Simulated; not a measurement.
# Nb2Te6Mo: a closer look at a trial structure, part 4 of 4

The task, for Nb2Te6Mo: compute bands, density of states and charges, tighten the relaxation, test it by its phonons and see how the gap depends on the level of theory.

DFT PBE, scalar-relativistic, plane waves, PAW.

## Step 7: A further run, with the input changed

Contents of input.yaml:

```yaml
crystal:
  lattice:
    - [3.1338831921, 1.8093483046, 7.8152682]
    - [-3.1338831921, 1.8093483046, 7.8152682]
    - [0.0, -3.6186966091, 7.8152682]
  atoms:
    - { symbol: Nb, position: [0.166726, 0.166726, 0.166726] }
    - { symbol: Nb, position: [0.833274, 0.833274, 0.833274] }
    - { symbol: Te, position: [0.750191, 0.420887, 0.092164] }
    - { symbol: Te, position: [0.420887, 0.092164, 0.750191] }
    - { symbol: Te, position: [0.092164, 0.750191, 0.420887] }
    - { symbol: Te, position: [0.249809, 0.579113, 0.907836] }
    - { symbol: Te, position: [0.907836, 0.249809, 0.579113] }
    - { symbol: Te, position: [0.579113, 0.907836, 0.249809] }
    - { symbol: Mo, position: [0.5, 0.5, 0.5] }
basis:
  ecutwfc: 420
kpoints:
  mp_grid: { grid: [6, 6, 6] }
hamiltonian:
  xc: lda
scf:
  occupations: { method: methfessel_paxton, width: 2.0 }
  max_iter: 50
output:
  forces: true
  eigenvalues: true
  stress: true
```

Launch:

```console
dft run input.yaml --threads 4 --pin off --max-ram 8192MiB --backend cpu --events-out ev --progress --plain --runs-dir out
```

What it wrote, shortened:

```text
Warning: RAYON_NUM_THREADS=4 ignored (pool sized by the plan → 4); use --threads N
band count auto-derived: 113 (N_el = 136.0; filled up to band 68; 82 by the electrons, moments and atoms)
[...]
Pseudopotentials: kind: paw
Pseudopotential: Nb, paw, valence charge 13, recommended cutoff 420 eV (normal), Nb.paw
Pseudopotential: Te, paw, valence charge 16, recommended cutoff 420 eV (normal), Te.paw
[...]
  atom   5  Te     0.08244532    -0.00198168     0.43924109
  atom   6  Te     0.04293885     0.07040890    -0.43924109
  atom   7  Te    -0.08244532     0.00198168    -0.43924109
  atom   8  Te     0.03950647    -0.07239059    -0.43924109
[...]
--- Stress (GPa, compression-positive) ---
       -4.758562      -0.000000      -0.000000
        0.000000      -4.758562       0.000000
       -0.000000       0.000000      -4.586318
  P = ⅓ Tr σ = -4.7011 GPa (-47.011 kbar)
--- Band table (eV; the first three rows and the last of 40) ---
[...]
```

Wall time 25 s (4 threads of Arm Neoverse V1, shared host); peak memory 1.4 GiB.

## Step 8: A look at that input

The program finished normally. Convergence says nothing about whether the input makes sense.

The suspect setting: scf.occupations.method is methfessel_paxton; scf.occupations.width is 2.0. The width is far wider than usual, so occupations near the Fermi level are blurred and the entropy term grows.

The way back: set scf.occupations.method to gaussian and scf.occupations.width to 0.1.

| run | ending | energy change | pressure (GPa) | gap (eV) | force (eV/Å) | cycles | time |
| --- | --- | --- | --- | --- | --- | --- | --- |
| step 6 | converged | 0 | -4.6 | 0.00 | 0.50 | 7 | 1.7 min |
| altered | converged | +38.2 meV/atom (σ→0) | -4.7 | 0.00 | 0.45 | 7 | 25 s |

Changing the smearing moves the energy by +38.2 meV/atom (σ→0 values), and the largest force goes from 0.50 to 0.45 eV/Å.

## Step 9: The levels side by side

| level | gap (eV) | pressure (GPa) | CPU time | against the first |
| --- | --- | --- | --- | --- |
| PBE | 0.00 | 0.0 | 7 min | × 1 |
| LDA | 0.00 | -4.6 | 6.9 min | × 0.98 |

All at the geometry relaxed with the first.

## Step 10: Outcome

This closing draws on all 4 parts.

| quantity | value |
| --- | --- |
| gap | none (metal) |
| states at the Fermi level | 3.82 per eV per cell |
| Bader charges | Nb +1.11, Te -0.47, Mo +0.60 e |
| gap (LDA) | none (metal) |
| states at the Fermi level (LDA) | 3.92 per eV per cell |
| Bader charges (LDA) | Nb +1.04, Te -0.44, Mo +0.55 e |

Bands cross the Fermi level: a metal at this level of theory. Of the projected weight within 0.25 eV of the Fermi level, the largest part is Nb 4d (41 %) and Te 5p (36 %). Bader charges reach 1.1 e, so charge transfer in this metal is strong. All levels find a metal. At this fixed cell LDA gives -4.6 GPa, so it would relax to a smaller volume. These runs have no spin-orbit coupling; with Te it would split and shift bands.
